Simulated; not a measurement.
**ThGa2 (AlB2 type): response to moved atoms and strain**

How does ThGa2 (AlB2 type) push back when it is distorted? Each run changes the relaxed cell in one way.

Method: DFT PBEsol, scalar-relativistic, plane waves, PAW.

3 further runs of the same task are left out: 3 set aside as unsound or not needed.

**1. The structure to begin with**

Symmetry: P6/mmm, No. 191, hexagonal system. Conventional cell: a = 4.223 Å, b = 4.223 Å, c = 4.189 Å, α = 90.00°, β = 90.00°, γ = 120.00°. Th (site symmetry 6/mmm) is surrounded by 12 Ga at 3.21 Å. Ga (site symmetry -6m2) is surrounded by 3 Ga at 2.44 Å.

Structure file:

```xyz
3
Lattice="4.2234 0.0000 0.0000 -2.1117 3.6576 0.0000 0.0000 0.0000 4.1893" Properties=species:S:1:pos:R:3 pbc="T T T"
Th    0.0000    0.0000    0.0000
Ga    0.0000    2.4384    2.0946
Ga    2.1117    1.2192    2.0946
```

An earlier run at PBEsol left this cell at 21.571 Å³/atom and -0.07 GPa (8×8×8 mesh).

The changes: atom 1 (Th) moved 0.02 Å along y; strain e3 = -0.02, atoms carried along.

**2. Atom 1 (Th) moved 0.02 Å along y**

Contents of input.yaml:

```yaml
crystal:
  lattice:
    - [4.2234321593, 0.0, 0.0]
    - [-2.1117160796, 3.6575995411, 0.0]
    - [0.0, 0.0, 4.1892744757]
  atoms:
    - { symbol: Th, position: [0.0027340336, 0.0054680672, 0.0] }
    - { symbol: Ga, position: [0.3333333333, 0.6666666667, 0.5] }
    - { symbol: Ga, position: [0.6666666667, 0.3333333333, 0.5] }
basis:
  ecutwfc: 420
  ecutrho_ratio: 4
kpoints:
  mp_grid: { grid: [8, 8, 8] }
hamiltonian:
  xc: pbesol
scf:
  occupations: { method: gaussian, width: 0.05 }
output:
  forces: true
  stress: true
  eigenvalues: true
```

Standard output, cut to the lines that bear on the results:

```text
Warning: RAYON_NUM_THREADS=4 ignored (pool sized by the plan → 4); use --threads N
[...]
Pseudopotentials: kind: paw
Pseudopotential: Th, paw, valence charge 12, recommended cutoff 420 eV (normal), Th.paw
Pseudopotential: Ga, paw, valence charge 13, recommended cutoff 420 eV (normal), Ga.paw
Functional definition: PBEsol
[...]
Crystal: 3 atoms, lattice volume = 64.714 Å³
Basis set: ecut = 420 eV, 1233 PW (Γ), exchange–correlation on 60×60×60 points (8 copies of the dense FFT grid, shifted against one another)
Bands: 23, of which v1, the nominal top of the filled ones, is band 19 counted from 1 (18 counted from 0)
Symmetry: 4 space group operations
Space group: Amm2 (ITA 38), of the structure as read, at distance tolerance 4.0e-5 Å
k-points: 105 of 512 (time reversal used)
[...]
SCF iter   1: F=—  HF=-20544.532009 eV  |F-HF|=—  |Δ(HF+E_count)|=         —  Δρ=3.50e-3  dr2=8.67e-3  ethr=1.77e-3  ⟨swp⟩=5.4  Hψ=9818  notcnv=0
[...]
SCF iter   6: F=-20544.529500 eV  HF=-20544.529501 eV  |F-HF|=5.89e-9  |Δ(HF+E_count)|=   1.18e-7  Δρ=6.67e-6  dr2=2.38e-8  ethr=2.63e-10  ⟨swp⟩=6.3  Hψ=10917  notcnv=0
[...]
SCF converged after 6 iterations
Free energy (F): -20544.529500 eV
[...]
E sigma→0 (E₀):  -20544.529436 eV
Entropy (-TS):   -0.000128 eV (-0.043 meV/atom)
Fermi energy:    13.465225 eV
[...]
--- Forces (eV/Å), atoms counted from 1 ---
  atom   1  Th    -0.00000000    -0.11608677     0.00000000
  atom   2  Ga     0.00000000     0.05893541     0.00000000
  atom   3  Ga     0.00000000     0.05715082     0.00000000
[...]
--- Stress (GPa, compression-positive) ---
       -0.051068       0.000000       0.000000
        0.000000      -0.043420       0.000000
        0.000000       0.000000      -0.087840
  P = ⅓ Tr σ = -0.0608 GPa (-0.608 kbar)
--- Band table (eV; the first three rows and the last of 105) ---
  k-point 0: bands = ["-26.3267", "-4.1801", "-3.9938", "-3.9938", "-1.4609", "-1.4039", "-1.4039", "-1.3474", "-1.3474", "-1.1852", "-1.1852", "-1.0811", "-1.0811", "-1.0141", "3.3766", "11.8330", "11.8332", "12.1604", "12.9440", "13.0210", "14.7101", "14.7105", "15.2870"]
[...]
```

Wall time 4.8 s (4 threads of an Arm CPU, shared host); peak memory 0.5 GiB.

This gives: volume 21.571 Å³/atom, pressure -0.06 GPa, no gap.

Forces on the atoms, as numbers:

```csv
atom,x (eV/Å),y (eV/Å),z (eV/Å)
Th1,0.000,-0.116,0.000
Ga2,0.000,0.059,0.000
Ga3,0.000,0.057,0.000
```

**3. Strain e3 = -0.02, atoms carried along**

Changes to input.yaml since step 2:

```diff
@@ -4,5 +4,5 @@
     - [-2.1117160796, 3.6575995411, 0.0]
-    - [0.0, 0.0, 4.1892744757]
+    - [0.0, 0.0, 4.1054889862]
   atoms:
-    - { symbol: Th, position: [0.0027340336, 0.0054680672, 0.0] }
+    - { symbol: Th, position: [0.0, 0.0, 0.0] }
     - { symbol: Ga, position: [0.3333333333, 0.6666666667, 0.5] }
```

Standard output, cut to the lines that bear on the results:

```text
Warning: RAYON_NUM_THREADS=4 ignored (pool sized by the plan → 4); use --threads N
[...]
[... 4 set-up lines as earlier in the session ...]
[...]
Crystal: 3 atoms, lattice volume = 63.420 Å³
Basis set: ecut = 420 eV, 1207 PW (Γ), exchange–correlation on 60×60×60 points (8 copies of the dense FFT grid, shifted against one another)
Bands: 23, of which v1, the nominal top of the filled ones, is band 19 counted from 1 (18 counted from 0)
Symmetry: 24 space group operations
Space group: P6/mmm (ITA 191), of the structure as read, at distance tolerance 4.0e-5 Å
k-points: 50 of 512
[...]
SCF iter   1: F=—  HF=-20544.521632 eV  |F-HF|=—  |Δ(HF+E_count)|=         —  Δρ=3.48e-3  dr2=8.58e-3  ethr=1.77e-3  ⟨swp⟩=5.4  Hψ=4597  notcnv=0
[...]
SCF iter   6: F=-20544.519104 eV  HF=-20544.519104 eV  |F-HF|=1.00e-8  |Δ(HF+E_count)|=   8.79e-8  Δρ=6.09e-6  dr2=2.13e-8  ethr=2.63e-10  ⟨swp⟩=6.4  Hψ=5223  notcnv=0
[...]
SCF converged after 6 iterations
Free energy (F): -20544.519104 eV
[...]
E sigma→0 (E₀):  -20544.518890 eV
Entropy (-TS):   -0.000428 eV (-0.143 meV/atom)
Fermi energy:    13.708791 eV
[...]
--- Forces (eV/Å), atoms counted from 1 ---
  atom   1  Th    -0.00000000     0.00000000     0.00000000
  atom   2  Ga    -0.00000000    -0.00000000    -0.00000000
  atom   3  Ga    -0.00000000     0.00000000     0.00000000
[...]
--- Stress (GPa, compression-positive) ---
        1.396329      -0.000000      -0.000000
       -0.000000       1.396329      -0.000000
       -0.000000      -0.000000       2.998445
  P = ⅓ Tr σ = 1.9304 GPa (19.304 kbar)
--- Band table (eV; the first three rows and the last of 50) ---
[... band rows left out ...]
[...]
```

Wall time 1.5 s (4 threads of an Arm CPU, shared host); peak memory 0.41 GiB.

Read off: volume 21.140 Å³/atom, pressure 1.93 GPa, a metal on this mesh.

**4. Results**

| change | change of free energy (meV/atom) | largest force (eV/Å) | largest change of stress (GPa) |
| --- | --- | --- | --- |
| atom 1 (Th) moved 0.02 Å along y | 0.39 | 0.116 | 0.01 |
| strain e3 = -0.02, atoms carried along | 3.85 | 0.000 | 3.10 |

Moving atom 1 by 0.02 Å meets a restoring force of 0.116 eV/Å along the move, a force constant of about 5.8 eV/Å². The strain e3 = -0.02 changes that stress component by +3.10 GPa (compression positive), a ratio of 155 GPa; that is a secant over a finite strain with the atoms carried along, not the elastic constant. No change lowers the energy by more than 0.5 meV/atom; other distortions weren't tried. Spin–orbit coupling is left out, though the cell holds Th; in elements this heavy it can shift levels and gaps by tenths of an eV.
